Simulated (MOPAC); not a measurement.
**InSiH4OF (SMILES [F][InH][O][SiH3]): MNDO**

Aim: the electrostatic solvation energy at fixed shape (COSMO, dmso) of InSiH4OF at MNDO, from 2 runs. 

The results are computed with MOPAC 23.2.5.

5 further runs of the same task are left out: 2 that didn't finish, 3 set aside as unsound or not needed.

### 1 The system as given

The species is InSiH4OF (8 atoms), meant as a singlet with charge 0. As SMILES, `[F][InH][O][SiH3]`. The shape comes from GFN2-xTB, which is rough for such elements, and wasn't checked as a minimum. This is one conformer, not always the lowest.

Bond lengths: F1–In2 1.954 Å, In2–O3 1.943 Å, O3–Si4 1.624 Å, In2–H5 1.678 Å, Si4–H6 1.473 Å, Si4–H7 1.466 Å, Si4–H8 1.471 Å. Angles: F1–In2–O3 114.8°, In2–O3–Si4 133.4°, F1–In2–H5 123.2°, O3–In2–H5 122.0°, O3–Si4–H6 111.0°, O3–Si4–H7 99.9°, O3–Si4–H8 110.4°, H6–Si4–H7 112.5°, H6–Si4–H8 110.0°, H7–Si4–H8 112.7°.

### 2 Energy and gradient at MNDO

The input, fh4inosi.mop:

```
MNDO 1SCF BONDS DISP GRADIENTS AUX(PRECISION=6) THREADS=1
FH4InOSi

F -2.692840 1 -0.243220 1 0.025060 1
In -1.373720 1 1.029790 1 -0.651780 1
O 0.476680 1 0.538950 1 -0.318280 1
Si 1.179250 1 -0.702900 1 0.457230 1
H -1.788500 1 2.432900 1 -1.473450 1
H 0.743900 1 -1.991780 1 -0.107260 1
H 2.587550 1 -0.412480 1 0.174050 1
H 0.867690 1 -0.651270 1 1.894420 1
```

Run with:

```
$ mopac fh4inosi.mop
```

fh4inosi.out:

```text
MOPAC v23.2.5
MNDO CALCULATION RESULTS
[...]
           Empirical Formula: H4 O F In Si  =     8 atoms
      MOLECULAR POINT GROUP   :   C1
[...]
     SCF FIELD WAS ACHIEVED
[...]
                              SUM =        -40.52176 KCAL/MOL = FINAL HEAT OF FORMATION
          TOTAL ENERGY            =       -998.99075 EV
          ELECTRONIC ENERGY       =      -2162.98602 EV
          CORE-CORE REPULSION     =       1163.99526 EV
          COSMO AREA              =        132.89 SQUARE ANGSTROMS
          COSMO VOLUME            =        122.88 CUBIC ANGSTROMS
          GRADIENT NORM           =        126.63558          =       44.77244 PER ATOM
          IONIZATION POTENTIAL    =         10.754805 EV
          HOMO LUMO ENERGIES (EV) =        -10.755 -0.744
          NO. OF FILLED LEVELS    =         12
          MOLECULAR WEIGHT        =        181.9349         POINT GROUP:  C1
[...]
                             CARTESIAN COORDINATES
   1    F       -2.692840000    -0.243220000     0.025060000
   2   In       -1.373720000     1.029790000    -0.651780000
   3    O        0.476680000     0.538950000    -0.318280000
   4   Si        1.179250000    -0.702900000     0.457230000
   5    H       -1.788500000     2.432900000    -1.473450000
   6    H        0.743900000    -1.991780000    -0.107260000
   7    H        2.587550000    -0.412480000     0.174050000
   8    H        0.867690000    -0.651270000     1.894420000
           Empirical Formula: H4 O F In Si  =     8 atoms
      MOLECULAR POINT GROUP   :   C1
[...]
              NET ATOMIC CHARGES AND DIPOLE CONTRIBUTIONS
  ATOM NO.   TYPE          CHARGE      No. of ELECS.   s-Pop       p-Pop
    1          F          -0.470139        7.4701     1.87337     5.59677
    2         In           0.768511        2.2315     1.09745     1.13404
    3          O          -0.764637        6.7646     1.78562     4.97901
    4         Si           1.545366        2.4546     1.02693     1.42770
    5          H           0.038665        0.9613     0.96133
    6          H          -0.377236        1.3772     1.37724
    7          H          -0.361781        1.3618     1.36178
    8          H          -0.378750        1.3787     1.37875
 DIPOLE           X         Y         Z       TOTAL
 POINT-CHG.     0.258     3.116    -1.728     3.572
 HYBRID        -0.108    -1.126     0.648     1.304
 SUM            0.149     1.990    -1.079     2.269
[...]
 * JOB ENDED NORMALLY *
[...]
```

It took 0.02 s on 1 thread of Intel Xeon 6975P-C (Granite Rapids), shared host.

### 3 Energy and gradient at MNDO (COSMO dmso)

The input, mol.xyz:

```xyz
8
FH4InOSi gradient
F     -2.692840    -0.243220     0.025060
In    -1.373720     1.029790    -0.651780
O      0.476680     0.538950    -0.318280
Si     1.179250    -0.702900     0.457230
H     -1.788500     2.432900    -1.473450
H      0.743900    -1.991780    -0.107260
H      2.587550    -0.412480     0.174050
H      0.867690    -0.651270     1.894420
```

The input, fh4inosi.mop:

```
MNDO 1SCF GRADIENTS EPS=46.8 AUX(PRECISION=6) T=10M THREADS=1
FH4InOSi gradient

F  -2.69284 1 -0.24322 1  0.02506 1
In -1.37372 1  1.02979 1 -0.65178 1
O   0.47668 1  0.53895 1 -0.31828 1
Si  1.17925 1 -0.70290 1  0.45723 1
H  -1.78850 1  2.43290 1 -1.47345 1
H   0.74390 1 -1.99178 1 -0.10726 1
H   2.58755 1 -0.41248 1  0.17405 1
H   0.86769 1 -0.65127 1  1.89442 1
```

Run with:

```
$ obabel mol.xyz -omop -xk "MNDO 1SCF GRADIENTS EPS=46.8 AUX(PRECISION=6) T=10M THREADS=1" -O fh4inosi.mop
$ mopac fh4inosi.mop
```

fh4inosi.out:

```text
MOPAC v23.2.5
MNDO CALCULATION RESULTS
[...]
           Empirical Formula: H4 O F In Si  =     8 atoms
      MOLECULAR POINT GROUP   :   C1
[...]
     SCF FIELD WAS ACHIEVED
[...]
          FINAL HEAT OF FORMATION =        -54.43462 KCAL/MOL =    -227.75443 KJ/MOL
          VAN DER WAALS AREA      =        132.89 SQUARE ANGSTROMS
          DIELECTRIC ENERGY       =         -0.65495 EV
          COSMO AREA              =        132.89 SQUARE ANGSTROMS
          COSMO VOLUME            =        122.88 CUBIC ANGSTROMS
          GRADIENT NORM           =        137.62012          =       48.65606 PER ATOM
          IONIZATION POTENTIAL    =         10.801906 EV
          HOMO LUMO ENERGIES (EV) =        -10.802 -0.168
          NO. OF FILLED LEVELS    =         12
          MOLECULAR WEIGHT        =        181.9349         POINT GROUP:  C1
[...]
                             CARTESIAN COORDINATES
   1    F       -2.692840000    -0.243220000     0.025060000
   2   In       -1.373720000     1.029790000    -0.651780000
   3    O        0.476680000     0.538950000    -0.318280000
   4   Si        1.179250000    -0.702900000     0.457230000
   5    H       -1.788500000     2.432900000    -1.473450000
   6    H        0.743900000    -1.991780000    -0.107260000
   7    H        2.587550000    -0.412480000     0.174050000
   8    H        0.867690000    -0.651270000     1.894420000
           Empirical Formula: H4 O F In Si  =     8 atoms
      MOLECULAR POINT GROUP   :   C1
[...]
              NET ATOMIC CHARGES AND DIPOLE CONTRIBUTIONS
  ATOM NO.   TYPE          CHARGE      No. of ELECS.   s-Pop       p-Pop
    1          F          -0.516767        7.5168     1.87205     5.64472
    2         In           0.845805        2.1542     1.08707     1.06713
    3          O          -0.799202        6.7992     1.78576     5.01344
    4         Si           1.626119        2.3739     1.00924     1.36464
    5          H           0.053215        0.9468     0.94678
    6          H          -0.403059        1.4031     1.40306
    7          H          -0.403824        1.4038     1.40382
    8          H          -0.402287        1.4023     1.40229
 DIPOLE           X         Y         Z       TOTAL
 POINT-CHG.    -0.109     3.765    -2.084     4.305
 HYBRID        -0.057    -1.294     0.760     1.501
 SUM           -0.166     2.471    -1.325     2.809
[...]
 * JOB ENDED NORMALLY *
[...]
```

Run time: 0.04 s. Hardware: 1 thread of Intel Xeon 6975P-C (Granite Rapids), shared host.

### 4 What came out

Level: MNDO.

| quantity | value |
| --- | --- |
| gas phase: total energy | -36.71223 Eh |
| gas phase: dipole moment | 2.27 D |
| gas phase: HOMO energy | -10.76 eV |
| gas phase: LUMO energy | -0.74 eV |
| gas phase: HOMO–LUMO gap | 10.01 eV |
| gas phase: heat of formation at this unrelaxed shape | -40.5 kcal/mol |
| gas phase: largest force on an atom | 3.748 eV/Å |
| COSMO, dmso: dipole moment | 2.81 D |
| COSMO, dmso: HOMO energy | -10.80 eV |
| COSMO, dmso: LUMO energy | -0.17 eV |
| COSMO, dmso: HOMO–LUMO gap | 10.63 eV |
| COSMO, dmso: heat of formation at this unrelaxed shape | -54.4 kcal/mol |
| COSMO, dmso: largest force on an atom | 4.126 eV/Å |
| energy change from gas to solvent at fixed shape | -0.603 eV |

In words: The solvent model (COSMO, dmso) lowers the energy by 0.60 eV (−58.2 kJ/mol) at the same shape. It holds the electrostatic part alone, without cavity or dispersion terms. The largest force (COSMO, dmso) is 4.13 eV/Å: the shape isn't a stationary point for this species at this level. The largest force (gas phase) is 3.75 eV/Å: the shape isn't a stationary point for this species at this level.
